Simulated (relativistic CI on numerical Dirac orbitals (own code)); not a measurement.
# Nb II (Nb⁺): levels and lines, part 2 of 2

The task is the spectrum of Nb⁺: levels, purity of their labels, lifetimes and lines; further runs change one setting each. Configuration energies are shifted onto measured levels.

Calculated with an in-house relativistic CI code, version 3; Dirac-Coulomb-Breit CI, KLI orbitals optimised for each configuration. The steps go on from the part before.

### 4 Slater integrals scaled by 0.75

Input settings:

```ini
atom Nb  Z=41  charge=1  electrons=40
nucleus A=93  rms_radius_fm=4.3240
hamiltonian dirac-coulomb  breit=on  qed=on  c_scale=1
orbitals kli  potential=per-configuration
slater_scale 0.75
correlation fit
mixing on
configurations
  [Kr] 4d4
  [Kr] 4d3 5s
  [Kr] 4d3 5p
  [Kr] 4d2 5s 5p
  [Kr] 4d2 5s2
  [Kr] 4d3 4f
  [Kr] 4d3 6s
  [Kr] 4d3 5d
  [Kr] 4d3 6p
  [Kr] 4d3 6d
  [Kr] 4d2 5s 6s
  [Kr] 4d2 5p2
  [Kr] 4d3 5f
  [Kr] 4d3 5g
  [Kr] 4d2 4f2
  [Kr] 4d3 6f
  [Kr] 4d3 6g
  [Kr] 4d2 4f 5s
end
```

From the record:

```text
{
  "status": "converged",
  "levels [i, E_cm, J2, conf, term, w_term, w_jj]": [
    [0, 0, 0, "4d4", "5D", 0.9778, 0.6316],
    [1, 125.15054, 2, "4d4", "5D", 0.9834, 0.5707],
    [2, 352.36061, 4, "4d4", "5D", 0.989, 0.6721],
    [3, 656.67402, 6, "4d4", "5D", 0.9905, 0.4681],
    [4, 1020.3915, 8, "4d4", "5D", 0.9866, 0.4354],
    [5, 2502.8525, 2, "4d3 5s", "5F", 0.9944, 0.3942],
    [6, 2746.7916, 4, "4d3 5s", "5F", 0.9951, 0.5961],
    [7, 3106.3749, 6, "4d3 5s", "5F", 0.9961, 0.6041],
    [8, 3569.5532, 8, "4d3 5s", "5F", 0.996, 0.7239],
    [9, 4119.0449, 10, "4d3 5s", "5F", 0.9924, 0.4797],
    [10, 5600.3444, 0, "4d4", "3P", 0.6918, 0.3745],
    [11, 6132.4438, 2, "4d4", "3P", 0.6876, 0.2591],
    [12, 7071.3393, 4, "4d4", "3P", 0.6596, 0.2521],
    [13, 7443.6195, 4, "4d4", "3F", 0.5425, 0.2887],
    [14, 7790.8264, 6, "4d4", "3F", 0.5725, 0.2943],
    [15, 8169.3744, 8, "4d4", "3F", 0.5943, 0.2789],
    "... 384 more rows left out ..."
  ],
  "n_levels_all": 2601,
  "total_energy [Ha]": -3816.5917382,
  "configurations [conf, odd, states, E_av_cm, breit_Ha, qed_Ha, corr_Ha]": [
    ["4d4", 0, 210, 15274, 2.231, 1.493, -2.313],
    ["4d3 5s", 0, 240, 16909.8, 2.231, 1.493, -2.307],
    ["4d3 5p", 1, 720, 47301.9, 2.231, 1.493, -2.301],
    ["4d2 5s 5p", 1, 540, 61840.4, 2.232, 1.493, -2.292],
    ["4d2 5s2", 0, 45, 34337.6, 2.232, 1.493, -2.297],
    ["4d3 4f", 1, 1680, 95525.1, 2.231, 1.493, -2.279],
    ["4d3 6s", 0, 240, 75794.7, 2.231, 1.493, -2.294],
    ["4d3 5d", 0, 1200, 80075.5, 2.231, 1.493, -2.295],
    ["4d3 6p", 1, 720, 85323.6, 2.231, 1.493, -2.292],
    ["4d3 6d", 0, 1200, 98045, 2.231, 1.493, -2.288],
    ["4d2 5s 6s", 0, 180, 97606.2, 2.232, 1.493, -2.281],
    ["4d2 5p2", 0, 675, 100547, 2.232, 1.493, -2.289],
    ["4d3 5f", 1, 1680, 105443, 2.231, 1.493, -2.279],
    ["4d3 5g", 0, 2160, 105403, 2.231, 1.493, -2.28],
    "... 4 more rows left out ..."
  ],
  "empirical_shift [conf, shift_cm, paired_levels]": [
    ["4d4", 0, 8],
    ["4d3 5s", -1179.7, 8],
    ["4d3 5p", -1179.7, 0],
    ["4d2 5s 5p", -1179.7, 0],
    ["4d2 5s2", -1179.7, 0],
    ["4d3 4f", -1179.7, 0],
    ["4d3 6s", -1179.7, 0],
    ["4d3 5d", -1179.7, 0],
    ["4d3 6p", -1179.7, 0],
    ["4d3 6d", -1179.7, 0],
    ["4d2 5s 6s", -1179.7, 0],
    ["4d2 5p2", -1179.7, 0],
    ["4d3 5f", -1179.7, 0],
    ["4d3 5g", -1179.7, 0],
    "... 4 more rows left out ..."
  ]
}
```

Run time: 7.3 s. Hardware: 1 thread, shared host.

How the levels moved (cm⁻¹, from the main run's lowest level):

| level | main run | shift |
| --- | --- | --- |
| 4d4 5D1 | 123.0 | +2.2 |
| 4d4 5D2 | 349.4 | +3.0 |
| 4d4 5D3 | 657.0 | -0.3 |
| 4d4 5D4 | 1028.9 | -8.5 |
| 4d3 5s 5F1 | 2371.7 | +131.1 |
| 4d3 5s 5F2 | 2614.2 | +132.6 |
| 4d3 5s 5F3 | 2972.3 | +134.1 |
| 4d3 5s 5F4 | 3435.9 | +133.7 |
| 4d3 5s 5F5 | 3990.0 | +129.0 |
| 4d4 3P0 | 6146.3 | -545.9 |
| 4d4 3P1 | 6673.8 | -541.4 |
| 4d4 3P2 | 7618.5 | -547.2 |

### 5 Slater integrals scaled by 1

Settings: those of step 4 with these lines changed.

```diff
@@ -4,3 +4,3 @@
 orbitals kli  potential=per-configuration
-slater_scale 0.75
+slater_scale 1
 correlation fit
```

From the record:

```text
{
  "status": "converged",
  "levels [i, E_cm, J2, conf, term, w_term, w_jj]": [
    [0, 0, 0, "4d4", "5D", 0.9831, 0.6454],
    [1, 121.012, 2, "4d4", "5D", 0.9863, 0.5504],
    [2, 347.44375, 4, "4d4", "5D", 0.9897, 0.6696],
    [3, 660.08154, 6, "4d4", "5D", 0.9908, 0.4611],
    [4, 1043.3515, 8, "4d4", "5D", 0.9884, 0.4419],
    [5, 2372.496, 2, "4d3 5s", "5F", 0.9967, 0.3794],
    [6, 2613.4522, 4, "4d3 5s", "5F", 0.9971, 0.5954],
    [7, 2970.103, 6, "4d3 5s", "5F", 0.9976, 0.5913],
    [8, 3434.2898, 8, "4d3 5s", "5F", 0.9975, 0.7292],
    [9, 3993.8768, 10, "4d3 5s", "5F", 0.9957, 0.4707],
    [10, 6994.6613, 0, "4d4", "3P", 0.6582, 0.3622],
    [11, 7518.8943, 2, "4d4", "3P", 0.6525, 0.2597],
    "... 388 more rows left out ..."
  ],
  "n_levels_all": 2601,
  "total_energy [Ha]": -3816.613692,
  "configurations [conf, odd, states, E_av_cm, breit_Ha, qed_Ha, corr_Ha]": [
    ["4d4", 0, 210, 20092.3, 2.231, 1.493, -2.313],
    ["4d3 5s", 0, 240, 21242.8, 2.231, 1.493, -2.309],
    ["4d3 5p", 1, 720, 51635, 2.231, 1.493, -2.303],
    ["4d2 5s 5p", 1, 540, 66173.5, 2.232, 1.493, -2.295],
    ["4d2 5s2", 0, 45, 38670.6, 2.232, 1.493, -2.299],
    ["4d3 4f", 1, 1680, 99858.1, 2.231, 1.493, -2.282],
    ["4d3 6s", 0, 240, 80127.7, 2.231, 1.493, -2.296],
    ["4d3 5d", 0, 1200, 84408.5, 2.231, 1.493, -2.297],
    ["4d3 6p", 1, 720, 89656.7, 2.231, 1.493, -2.294],
    ["4d3 6d", 0, 1200, 102378, 2.231, 1.493, -2.291],
    ["4d2 5s 6s", 0, 180, 101939, 2.232, 1.493, -2.283],
    ["4d2 5p2", 0, 675, 104880, 2.232, 1.493, -2.291],
    ["4d3 5f", 1, 1680, 109776, 2.231, 1.493, -2.282],
    ["4d3 5g", 0, 2160, 109736, 2.231, 1.493, -2.282],
    "... 4 more rows left out ..."
  ],
  "empirical_shift [conf, shift_cm, paired_levels]": [
    ["4d4", 0, 8],
    ["4d3 5s", -1665, 8],
    ["4d3 5p", -1665, 0],
    ["4d2 5s 5p", -1665, 0],
    ["4d2 5s2", -1665, 0],
    ["4d3 4f", -1665, 0],
    ["4d3 6s", -1665, 0],
    ["4d3 5d", -1665, 0],
    ["4d3 6p", -1665, 0],
    ["4d3 6d", -1665, 0],
    ["4d2 5s 6s", -1665, 0],
    ["4d2 5p2", -1665, 0],
    ["4d3 5f", -1665, 0],
    ["4d3 5g", -1665, 0],
    "... 4 more rows left out ..."
  ]
}
```

Run time: 9.9 s. Hardware: 1 thread, shared host.

How the levels moved (cm⁻¹, from the main run's lowest level):

| level | main run | shift |
| --- | --- | --- |
| 4d4 5D1 | 123.0 | -1.9 |
| 4d4 5D2 | 349.4 | -2.0 |
| 4d4 5D3 | 657.0 | +3.1 |
| 4d4 5D4 | 1028.9 | +14.5 |
| 4d3 5s 5F1 | 2371.7 | +0.8 |
| 4d3 5s 5F2 | 2614.2 | -0.8 |
| 4d3 5s 5F3 | 2972.3 | -2.2 |
| 4d3 5s 5F4 | 3435.9 | -1.6 |
| 4d3 5s 5F5 | 3990.0 | +3.9 |
| 4d4 3P0 | 6146.3 | +848.4 |
| 4d4 3P1 | 6673.8 | +845.1 |
| 4d4 3P2 | 7618.5 | +853.0 |

### 6 What each setting moved

What follows sums up all 2 parts.

| run | time | mean size of shift, levels followed (cm⁻¹) | lowest level | mean error to measured (cm⁻¹) |
| --- | --- | --- | --- | --- |
| main run | 4.7 s | 0 | 4d4 5D0 | 315 |
| Slater integrals scaled by 0.75 | 7.3 s | 192 | 4d4 5D0 | 142 |
| Slater integrals scaled by 1 | 9.9 s | 215 | 4d4 5D0 | 848 |

### 7 Summary of results

| quantity | value |
| --- | --- |
| lowest level | 4d4 5D0 |
| first excitation | 4d4 5D1, 123.0 cm⁻¹ |
| lowest level of the other parity | 4d3 5p 5G°2, 31778 cm⁻¹ |
| levels in the model | 2601 |
| fastest E1 line (by rate) to the lowest level among the lowest 400 of 2601 levels | 278.1 nm, from 4d3 5p 5D°1 |
| mean error of paired levels | 315 cm⁻¹ over 15 |

The lowest level is 4d4 5D0, 98 % pure in LS and 64 % in jj coupling; over the low levels the means are 92 and 50 %, so LS coupling describes them better. The largest mover is «Slater integrals scaled by 1» (215 cm⁻¹ on average). The run «Slater integrals scaled by 0.75» comes nearer the measured levels than the main run (142 against 315 cm⁻¹). This rung is semi-empirical: its configuration shifts come from the measured levels. Lifetimes count radiative decay inside the model alone.
